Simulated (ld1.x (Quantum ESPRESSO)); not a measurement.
**An RRKJ potential for zinc, from input to tests**

Do these settings give a usable potential? It is generated, then checked for transferability, scattering, ghosts and hardness.

Method: ld1.x (Quantum ESPRESSO) 7.5, PBE, scalar-relativistic.

## (1) Settings

The settings as typed:

| Item | Value |
| --- | --- |
| element | zinc (Zn, Z = 30) |
| type | norm-conserving RRKJ (Kleinman–Bylander form) |
| frozen core | [Ne] |
| valence charge | 20 |
| reference configuration | 3s2 3p6 3d10 4s2 4p0 |
| partial waves | 3p (bound): rc 0.75 bohr; 3d (bound): rc 1.00 bohr; 3s (bound): rc 0.70 bohr |
| occupied shells without a wave | 4s |
| local potential | the s channel |
| core correction | Bessel-smoothed model core inside 0.65 bohr |

The outer shells as boxes (Hund's rule for the drawing; the calculation is spin-unpolarised):

```
[Ne] core
3s [↑↓]
3p [↑↓][↑↓][↑↓]
3d [↑↓][↑↓][↑↓][↑↓][↑↓]
4s [↑↓]
4p [  ][  ][  ]
```

An earlier all-electron run gives the scale for the radii.

All-electron outer shells of the reference configuration (PBE, scalar-relativistic, ld1.x):

```tsv
shell	level (eV)	outermost node (bohr)	outermost maximum (bohr)
2s	-1158.33	0.07	0.19
2p	-1004.03	–	0.15
3s	-129.23	0.28	0.59
3p	-83.40	0.25	0.59
3d	-10.14	–	0.57
4s	-5.98	0.85	2.09
4p	-1.12	0.92	3.08
```

## (2) Generating the potential

Zn.in

```
 &input
   title='Zn', zed=30., rel=1, dft='PBE', iswitch=3,
   config='[Ar] 3d10 4s2 4p0',
   nld=3, rlderiv=1.10, eminld=-11.0, emaxld=5.0, deld=0.04
 /
 &inputp
   pseudotype=2, tm=.false., rho0=0.005, lloc=0,
   nlcc=.true., new_core_ps=.true., rcore=0.65,
   file_pseudopw='Zn.UPF', file_wfcaegen='ae.wfc', file_wfcncgen='nc.wfc', file_beta='beta', file_chi='chi'
 /
3
3P  2  1   6.00   0.00  0.75  0.75  0.0
3D  3  2  10.00   0.00  1.00  1.00  0.0
3S  1  0   2.00   0.00  0.70  0.70  0.0
 &test
   configts(1)='3s2 3p6 3d10 4s2 4p0'
 /
```

The run is started by

```bash
$ ld1.x < Zn.in > Zn.out
```

The output, Zn.out (without the banner and most projector matrices):

```text
     Program LD1 v.7.5
     --------------------------- All-electron run ----------------------------

     Zn
     scalar relativistic calculation

     atomic number is 30.00
     dft =PBE   lsd =0 sic =0 latt =0  beta=0.20 tr2=1.0E-14
     Exchange-correlation= PBE
                           (   1   4   3   4   0   0   0)
     mesh =1201 r(mesh) =  99.36527 a.u. xmin = -7.00 dx = 0.01250
     1 Ry =  13.60569312 eV, c = 137.03599908

     n l     nl                  e(Ry)          e(Ha)          e(eV)
     1 0     1S 1( 2.00)      -700.1289      -350.0645     -9525.7391
     2 0     2S 1( 2.00)       -85.1358       -42.5679     -1158.3320
     2 1     2P 1( 6.00)       -73.7947       -36.8974     -1004.0284
     3 0     3S 1( 2.00)        -9.4984        -4.7492      -129.2320
     3 1     3P 1( 6.00)        -6.1299        -3.0650       -83.4022
     3 2     3D 1(10.00)        -0.7453        -0.3726       -10.1401
     4 0     4S 1( 2.00)        -0.4394        -0.2197        -5.9784
     4 1     4P 1( 0.00)        -0.0820        -0.0410        -1.1157

     final scf error:  2.0E-15 reached in  27 iterations

     Etot =   -3592.040867 Ry,   -1796.020433 Ha,  -48872.205716 eV

     Ekin =    3649.231452 Ry,    1824.615726 Ha,   49650.323265 eV
     Encl =   -8655.752198 Ry,   -4327.876099 Ha, -117767.508157 eV
     Eh   =    1557.506062 Ry,     778.753031 Ha,   21190.949512 eV
     Exc  =    -143.026182 Ry,     -71.513091 Ha,   -1945.970336 eV

     normalization and overlap integrals

     s(1S/1S) =  1.000000  <r> =   0.0503  <r2> =    0.0034  r(max) =   0.0329
     s(2S/2S) =  1.000000  <r> =   0.2262  <r2> =    0.0604  r(max) =   0.1894
     s(2P/2P) =  1.000000  <r> =   0.1983  <r2> =    0.0482  r(max) =   0.1513
     s(3S/3S) =  1.000000  <r> =   0.6810  <r2> =    0.5360  r(max) =   0.5908
     s(3P/3P) =  1.000000  <r> =   0.7133  <r2> =    0.6015  r(max) =   0.5908
     s(3D/3D) =  1.000000  <r> =   0.9115  <r2> =    1.1324  r(max) =   0.5691
     s(4S/4S) =  1.000000  <r> =   2.6547  <r2> =    8.2934  r(max) =   2.0882
     s(4P/4P) =  1.000000  <r> =   4.3426  <r2> =   23.2889  r(max) =   3.0765

     ------------------------ End of All-electron run ------------------------

     --------------------- Generating NC pseudopotential ---------------------

      Generating local pot.: lloc=0, matching radius rcloc =   0.7000

      Computing core charge for nlcc:

       r > 0.65 : true rho core
      Core charge pseudized with two Bessel functions
      Integrated core pseudo-charge :   2.55

      Wfc   3P  rcut= 0.759  Estimated cut-off energy=      307.77 Ry
      This function has    0 nodes for 0 < r <    0.759

      Wfc   3D  rcut= 0.999  Estimated cut-off energy=      233.87 Ry
      This function has    0 nodes for 0 < r <    0.999

     ------------------- End of pseudopotential generation -------------------

     [... the all-electron block is printed once more ...]


     Computing logarithmic derivative in   1.09699
     Computing logarithmic derivative in   1.09699
     Computing the partial wave expansion
       no projector for channel:   0
     R is outside the sphere for l=    1 j= 0.00
     R is outside the sphere for l=    2 j= 0.00

     ---------------------- Testing the pseudopotential ----------------------

     Zn
     scalar relativistic calculation

     atomic number is 30.00   valence charge is 20.00
     dft =PBE   lsd =0 sic =0 latt =0  beta=0.20 tr2=1.0E-14
     mesh =1201 r(mesh) =  99.36527 xmin = -7.00 dx = 0.01250

     n l     nl             e AE (Ry)        e PS (Ry)    De AE-PS (Ry)
     1 0     3S   1( 2.00)       -9.49837       -9.49873        0.00035
     2 1     3P   1( 6.00)       -6.12995       -6.13007        0.00012
     3 2     3D   1(10.00)       -0.74529       -0.74530        0.00001
     2 0     4S   1( 2.00)       -0.43941       -0.44440        0.00499
     3 1     4P   1( 0.00)       -0.08200       -0.08225        0.00025

     eps = 8.5E-15  iter = 17

     Etot =   -3592.040867 Ry,   -1796.020433 Ha,  -48872.205716 eV
     Etotps =  -450.667513 Ry,    -225.333757 Ha,   -6131.643889 eV

     Ekin =     260.198149 Ry,     130.099075 Ha,    3540.176168 eV
     Encl =    -974.418906 Ry,    -487.209453 Ha,  -13257.644608 eV
     Ehrt =     396.611577 Ry,     198.305788 Ha,    5396.175406 eV
     Ecxc =     -44.967475 Ry,     -22.483737 Ha,    -611.813661 eV
     (Ecc =      -1.832920 Ry,      -0.916460 Ha,     -24.938142 eV)
     Epseu=     -88.090859 Ry,     -44.045429 Ha,   -1198.537193 eV

     ---------------------- End of pseudopotential test ----------------------
```

It took 1.5 s on 1 thread of Neoverse-V1, shared host. This counts the later configuration tests of the new file too.

Partial waves on a coarse radial grid (AE all-electron, PS pseudo):

```tsv
r (bohr)	3s AE	3s PS	3p AE	3p PS
0.050	0.2128	0.0764	-0.3583	0.0182
0.100	-0.4488	0.1579	-0.6523	0.0732
0.150	-0.7229	0.2497	-0.6170	0.1654
0.200	-0.5864	0.3572	-0.3542	0.2933
0.250	-0.2264	0.4848	0.0037	0.4516
0.300	0.1973	0.6346	0.3643	0.6298
0.350	0.5890	0.8025	0.6777	0.8128
0.400	0.9041	0.9768	0.9233	0.9828
0.450	1.1299	1.1374	1.0981	1.1233
0.500	1.2710	1.2618	1.2082	1.2223
0.550	1.3404	1.3341	1.2639	1.2753
0.600	1.3532	1.3516	1.2766	1.2853
0.650	1.3243	1.3242	1.2569	1.2615
0.700	1.2664	1.2664	1.2141	1.2152
0.750	1.1900	1.1900	1.1556	1.1556
0.800	1.1027	1.1027	1.0873	1.0873
0.850	1.0108	1.0108	1.0137	1.0137
0.900	0.9183	0.9183	0.9381	0.9381
0.950	0.8282	0.8282	0.8629	0.8629
1.000	0.7425	0.7425	0.7897	0.7897
1.050	0.6623	0.6623	0.7198	0.7198
1.100	0.5884	0.5884	0.6538	0.6538
1.150	0.5207	0.5207	0.5920	0.5920
1.200	0.4595	0.4595	0.5348	0.5348
1.250	0.4043	0.4043	0.4820	0.4820
1.300	0.3549	0.3549	0.4336	0.4336
```

## (3) Transferability test

Zn.test.in

```
 &input
   title='Zn', zed=30., rel=1, dft='PBE', iswitch=2,
   config='[Ar] 3d10 4s2 4p0'
 /
 &test
   file_pseudo='Zn.UPF', nconf=8,
   configts(1)='3s2 3p6 3d10 4s2 4p0',
   configts(2)='3s2 3p6 3d10 4s1 4p0',
   configts(3)='3s2 3p6 3d10 4s0 4p0',
   configts(4)='3s2 3p6 3d9 4s0 4p0',
   configts(5)='3s2 3p6 3d10 4s1 4p1',
   configts(6)='3s2 3p6 3d8 4s0 4p0',
   configts(7)='3s1 3p6 3d10 4s2 4p0',
   configts(8)='3s2 3p5 3d10 4s2 4p0'
 /
```

The run is started by

```bash
$ ld1.x < Zn.test.in > Zn.test.out
```

Zn.test.out, the pseudopotential blocks:

```text
     ---------------------- Testing the pseudopotential ----------------------

     Zn
     scalar relativistic calculation

     atomic number is 30.00   valence charge is 20.00
     dft =PBE   lsd =0 sic =0 latt =0  beta=0.20 tr2=1.0E-14
     mesh =1201 r(mesh) =  99.36527 xmin = -7.00 dx = 0.01250

     n l     nl             e AE (Ry)        e PS (Ry)    De AE-PS (Ry)
     1 0     3S   1( 2.00)       -9.49837       -9.49873        0.00035
     2 1     3P   1( 6.00)       -6.12995       -6.13007        0.00012
     3 2     3D   1(10.00)       -0.74529       -0.74530        0.00001
     2 0     4S   1( 2.00)       -0.43941       -0.44440        0.00499
     3 1     4P   1( 0.00)       -0.08200       -0.08225        0.00025

     eps = 7.6E-15  iter = 17

     Etot =   -3592.040867 Ry,   -1796.020433 Ha,  -48872.205716 eV
     Etotps =  -450.667512 Ry,    -225.333756 Ha,   -6131.643867 eV

     Ekin =     260.198151 Ry,     130.099075 Ha,    3540.176191 eV
     Encl =    -974.418905 Ry,    -487.209452 Ha,  -13257.644589 eV
     Ehrt =     396.611576 Ry,     198.305788 Ha,    5396.175391 eV
     Ecxc =     -44.967475 Ry,     -22.483737 Ha,    -611.813660 eV
     (Ecc =      -1.832920 Ry,      -0.916460 Ha,     -24.938142 eV)
     Epseu=     -88.090859 Ry,     -44.045430 Ha,   -1198.537200 eV

     ---------------------- End of pseudopotential test ----------------------

     ---------------------- Testing the pseudopotential ----------------------

     Zn
     [...]
     n l     nl             e AE (Ry)        e PS (Ry)    De AE-PS (Ry)
     1 0     3S   1( 2.00)      -10.20896      -10.22383        0.01487  !
     2 1     3P   1( 6.00)       -6.84159       -6.85598        0.01440  !
     3 2     3D   1(10.00)       -1.45234       -1.46741        0.01507  !
     2 0     4S   1( 1.00)       -1.02881       -1.05812        0.02931  !
     3 1     4P   1( 0.00)       -0.57164       -0.59652        0.02488  !

     eps = 6.7E-15  iter = 18

     Etot =   -3591.314101 Ry,   -1795.657050 Ha,  -48862.317563 eV
     Etotps =  -449.924069 Ry,    -224.962034 Ha,   -6121.528809 eV
     dEtot_ae =       0.726766 Ry
     dEtot_ps =       0.743443 Ry,   Delta E=      -0.016677 Ry

     [...]
     ---------------------- End of pseudopotential test ----------------------

     ---------------------- Testing the pseudopotential ----------------------

     Zn
     [...]
     n l     nl             e AE (Ry)        e PS (Ry)    De AE-PS (Ry)
     1 0     3S   1( 2.00)      -11.03312      -11.06129        0.02818  !
     2 1     3P   1( 6.00)       -7.66650       -7.69401        0.02751  !
     3 2     3D   1(10.00)       -2.26787       -2.29783        0.02996  !
     2 0     4S   1( 0.00)       -1.69262       -1.74970        0.05709  !
     3 1     4P   1( 0.00)       -1.15083       -1.21038        0.05956  !

     eps = 2.0E-15  iter = 16

     Etot =   -3589.958585 Ry,   -1794.979293 Ha,  -48843.874834 eV
     Etotps =  -448.525513 Ry,    -224.262757 Ha,   -6102.500493 eV
     dEtot_ae =       2.082281 Ry
     dEtot_ps =       2.141998 Ry,   Delta E=      -0.059717 Ry

     [...]
     ---------------------- End of pseudopotential test ----------------------

     ---------------------- Testing the pseudopotential ----------------------

     Zn
     [...]
     n l     nl             e AE (Ry)        e PS (Ry)    De AE-PS (Ry)
     1 0     3S   1( 2.00)      -12.57409      -12.60556        0.03148  !
     2 1     3P   1( 6.00)       -9.19206       -9.22306        0.03100  !
     3 2     3D   1( 9.00)       -3.72772       -3.75766        0.02995  !
     2 0     4S   1( 0.00)       -2.61361       -2.68375        0.07014  !
     3 1     4P   1( 0.00)       -1.95828       -2.03148        0.07320  !

     eps = 4.6E-15  iter = 15

     Etot =   -3586.979404 Ry,   -1793.489702 Ha,  -48803.341013 eV
     Etotps =  -445.515839 Ry,    -222.757919 Ha,   -6061.551785 eV
     dEtot_ae =       5.061462 Ry
     dEtot_ps =       5.151673 Ry,   Delta E=      -0.090211 Ry

     [...]
     ---------------------- End of pseudopotential test ----------------------

     ---------------------- Testing the pseudopotential ----------------------

     Zn
     [...]
     n l     nl             e AE (Ry)        e PS (Ry)    De AE-PS (Ry)
     1 0     3S   1( 2.00)       -9.66343       -9.66241       -0.00102
     2 1     3P   1( 6.00)       -6.29548       -6.29415       -0.00134
     3 2     3D   1(10.00)       -0.90727       -0.90639       -0.00088
     2 0     4S   1( 1.00)       -0.54398       -0.54964        0.00566  !
     3 1     4P   1( 1.00)       -0.15440       -0.15118       -0.00322

     eps = 2.9E-15  iter = 22

     Etot =   -3591.667036 Ry,   -1795.833518 Ha,  -48867.119490 eV
     Etotps =  -450.286475 Ry,    -225.143237 Ha,   -6126.459591 eV
     dEtot_ae =       0.373831 Ry
     dEtot_ps =       0.381037 Ry,   Delta E=      -0.007206 Ry

     [...]
     ---------------------- End of pseudopotential test ----------------------

     ---------------------- Testing the pseudopotential ----------------------

     Zn
     [...]
     n l     nl             e AE (Ry)        e PS (Ry)    De AE-PS (Ry)
     1 0     3S   1( 2.00)      -14.31628      -14.35071        0.03443  !
     2 1     3P   1( 6.00)      -10.91508      -10.94909        0.03401  !
     3 2     3D   1( 8.00)       -5.39104       -5.41634        0.02529  !
     2 0     4S   1( 0.00)       -3.64200       -3.72410        0.08210  !
     3 1     4P   1( 0.00)       -2.88474       -2.96791        0.08318  !

     eps = 4.4E-16  iter = 12

     Etot =   -3582.436132 Ry,   -1791.218066 Ha,  -48741.526649 eV
     Etotps =  -440.944077 Ry,    -220.472038 Ha,   -5999.349792 eV
     dEtot_ae =       9.604734 Ry
     dEtot_ps =       9.723435 Ry,   Delta E=      -0.118701 Ry

     [...]
     ---------------------- End of pseudopotential test ----------------------

     ---------------------- Testing the pseudopotential ----------------------

     Zn
     [...]
     n l     nl             e AE (Ry)        e PS (Ry)    De AE-PS (Ry)
     1 0     3S   1( 1.00)      -10.84800      -10.85902        0.01102  !
     2 1     3P   1( 6.00)       -7.46566       -7.47424        0.00858  !
     3 2     3D   1(10.00)       -2.00586       -2.01486        0.00899  !
     2 0     4S   1( 2.00)       -1.17466       -1.19251        0.01784  !
     3 1     4P   1( 0.00)       -0.66209       -0.67455        0.01246  !

     eps = 2.1E-15  iter = 21

     Etot =   -3581.894532 Ry,   -1790.947266 Ha,  -48734.157799 eV
     Etotps =  -440.513136 Ry,    -220.256568 Ha,   -5993.486548 eV
     dEtot_ae =      10.146335 Ry
     dEtot_ps =      10.154376 Ry,   Delta E=      -0.008041 Ry

     [...]
     ---------------------- End of pseudopotential test ----------------------

     ---------------------- Testing the pseudopotential ----------------------

     Zn
     [...]
     n l     nl             e AE (Ry)        e PS (Ry)    De AE-PS (Ry)
     1 0     3S   1( 2.00)      -10.83255      -10.84120        0.00865  !
     2 1     3P   1( 5.00)       -7.45107       -7.45700        0.00593  !
     3 2     3D   1(10.00)       -1.99155       -2.00048        0.00893  !
     2 0     4S   1( 2.00)       -1.17481       -1.19243        0.01761  !
     3 1     4P   1( 0.00)       -0.66241       -0.67467        0.01226  !

     eps = 1.9E-15  iter = 21

     Etot =   -3585.276624 Ry,   -1792.638312 Ha,  -48780.173503 eV
     Etotps =  -443.897635 Ry,    -221.948817 Ha,   -6039.534996 eV
     dEtot_ae =       6.764243 Ry
     dEtot_ps =       6.769877 Ry,   Delta E=      -0.005634 Ry

     [...]
     ---------------------- End of pseudopotential test ----------------------
```

The tests as a table, with energies relative to 3s2 3p6 3d10 4s2 4p0.

```tsv
valence configuration	charge	ΔE all-electron (eV)	error AE − PS (meV)
3s2 3p6 3d10 4s1 4p0	+1	9.888	-227
3s2 3p6 3d10 4s0 4p0	+2	28.331	-812
3s2 3p6 3d9 4s0 4p0	+3	68.865	-1227
3s2 3p6 3d10 4s1 4p1	0	5.086	-98
3s2 3p6 3d8 4s0 4p0	+4	130.679	-1615
3s1 3p6 3d10 4s2 4p0	+1	138.048	-109
3s2 3p5 3d10 4s2 4p0	+1	92.032	-77
```

## (4) Logarithmic derivatives

Taken from the files of the generation run. The phase is arctan(r·u′/u) with u = r·R, unwrapped, with energies in Ry. A pole is an energy at which the radial function vanishes at the test radius. The pseudo phase is shifted by a multiple of π to meet the all-electron one at the reference energy. Levels narrower than the energy grid can be missing from the poles. The last column is the largest difference on the grid between −1 and +1 Ry.

```tsv
channel	radius (bohr)	reference (Ry)	poles AE	poles PS	window around the reference with phases within 0.05 rad (Ry)	largest difference near zero (rad)
s	1.10	-9.50	-7.22	-7.23	the whole range	0.007
p	1.10	-6.13	-3.53	-3.54	the whole range	0.001
d	1.10	-0.75	2.16	2.23	the whole range	0.003
```

Phases (rad) along the scan:

```tsv
E (Ry)	s AE	s PS	p AE	p PS
-11.00	-0.002	-0.005	1.116	1.115
-10.52	-0.541	-0.543	1.076	1.075
-10.04	-0.944	-0.945	1.024	1.023
-9.56	-1.184	-1.184	0.952	0.952
-9.08	-1.329	-1.329	0.851	0.850
-8.60	-1.423	-1.423	0.696	0.695
-8.12	-1.489	-1.489	0.448	0.446
-7.64	-1.538	-1.538	0.057	0.056
-7.16	-1.575	-1.576	-0.431	-0.432
-6.68	-1.606	-1.607	-0.840	-0.840
-6.20	-1.632	-1.633	-1.103	-1.103
-5.72	-1.654	-1.655	-1.268	-1.268
-5.24	-1.673	-1.674	-1.376	-1.376
-4.76	-1.691	-1.692	-1.451	-1.451
-4.28	-1.707	-1.708	-1.507	-1.507
-3.80	-1.722	-1.724	-1.550	-1.551
-3.32	-1.736	-1.738	-1.585	-1.586
-2.84	-1.750	-1.752	-1.615	-1.615
-2.36	-1.763	-1.766	-1.640	-1.640
-1.88	-1.776	-1.780	-1.662	-1.662
-1.40	-1.790	-1.793	-1.682	-1.682
-0.92	-1.803	-1.807	-1.700	-1.701
-0.44	-1.817	-1.822	-1.717	-1.718
0.04	-1.831	-1.837	-1.733	-1.734
0.52	-1.846	-1.853	-1.749	-1.750
1.00	-1.862	-1.869	-1.765	-1.766
1.48	-1.878	-1.887	-1.780	-1.781
1.96	-1.896	-1.906	-1.796	-1.797
2.44	-1.915	-1.927	-1.811	-1.813
2.92	-1.936	-1.949	-1.828	-1.830
3.40	-1.959	-1.974	-1.845	-1.847
3.88	-1.984	-2.002	-1.863	-1.866
4.36	-2.011	-2.034	-1.882	-1.885
4.84	-2.043	-2.070	-1.903	-1.907
```

## (5) Plane-wave convergence, by spherical Bessel functions

A separate test, outside the generator: the pseudo-atom's Hamiltonian at the reference potential is diagonalised in spherical Bessel functions j_l(qr) that vanish at 20 bohr, with q² up to the cutoff.

All-electron valence levels (Ry): 3p -6.1300, 4p -0.0820, 3d -0.7453, 3s -9.4984, 4s -0.4394. The lowest levels of each channel (Ry) by cutoff; the last column sums, over occupied levels, occupation times the distance from the level at 400 Ry. A positive value at high cutoff is not a bound level.

```tsv
cutoff (Ry)	p #1	p #2	d #1	s #1	s #2	f #1	Σ f·Δε (mRy)
8	-1.2935	0.0046	0.0655	-6.9936	-0.2626	0.1145	42498.5
25	-4.3746	-0.0449	0.0652	-8.2520	-0.3732	0.1145	21270.8
50	-5.8666	-0.0751	0.0644	-8.7419	-0.3945	0.1145	11288.9
100	-6.0488	-0.0804	-0.4131	-9.4167	-0.4383	0.1145	3983.2
180	-6.1151	-0.0818	-0.7448	-9.4619	-0.4423	0.1145	169.9
300	-6.1296	-0.0822	-0.7453	-9.4967	-0.4443	0.1145	3.9
400	-6.1300	-0.0822	-0.7453	-9.4974	-0.4443	0.1145	0.0
```

The sum stays within 10 mRy from 300 Ry and within 1 mRy only somewhere over 300 Ry. The sum leaves out empty levels, which can need more. Ghost test: no level below the all-electron spectrum of its channel (p, d, s, f tested).

## (6) Results

```
                                                quantity                               value
               cutoffs for 10 and 1 mRy, occupied levels              300 Ry and over 300 Ry
                                            bound ghosts                          none found
                       largest miss of a reference level                         68 meV (4s)
                            largest test error (AE − PS)  -1615 meV, for 3s2 3p6 3d8 4s0 4p0
largest phase difference near zero energy, channels read                           0.007 rad
```

**Reading.** Already in the reference configuration the 4s level is off by 68 meV; it has no partial wave or projector of its own. By total energies transferability is poor: the largest error is 1615 meV on 130.7 eV, for 3s2 3p6 3d8 4s0 4p0. That test lies far up in energy; among those under 40 eV, nearer to bonding, the largest error is 812 meV. It counts as very hard, with 300 Ry needed at the looser tolerance. The tighter tolerance needs over 300 Ry, and converged work needs a cutoff nearer that. It is free of bound ghosts as far as tested. Near zero energy the phases of the channels with partial waves agree within 0.007 rad.
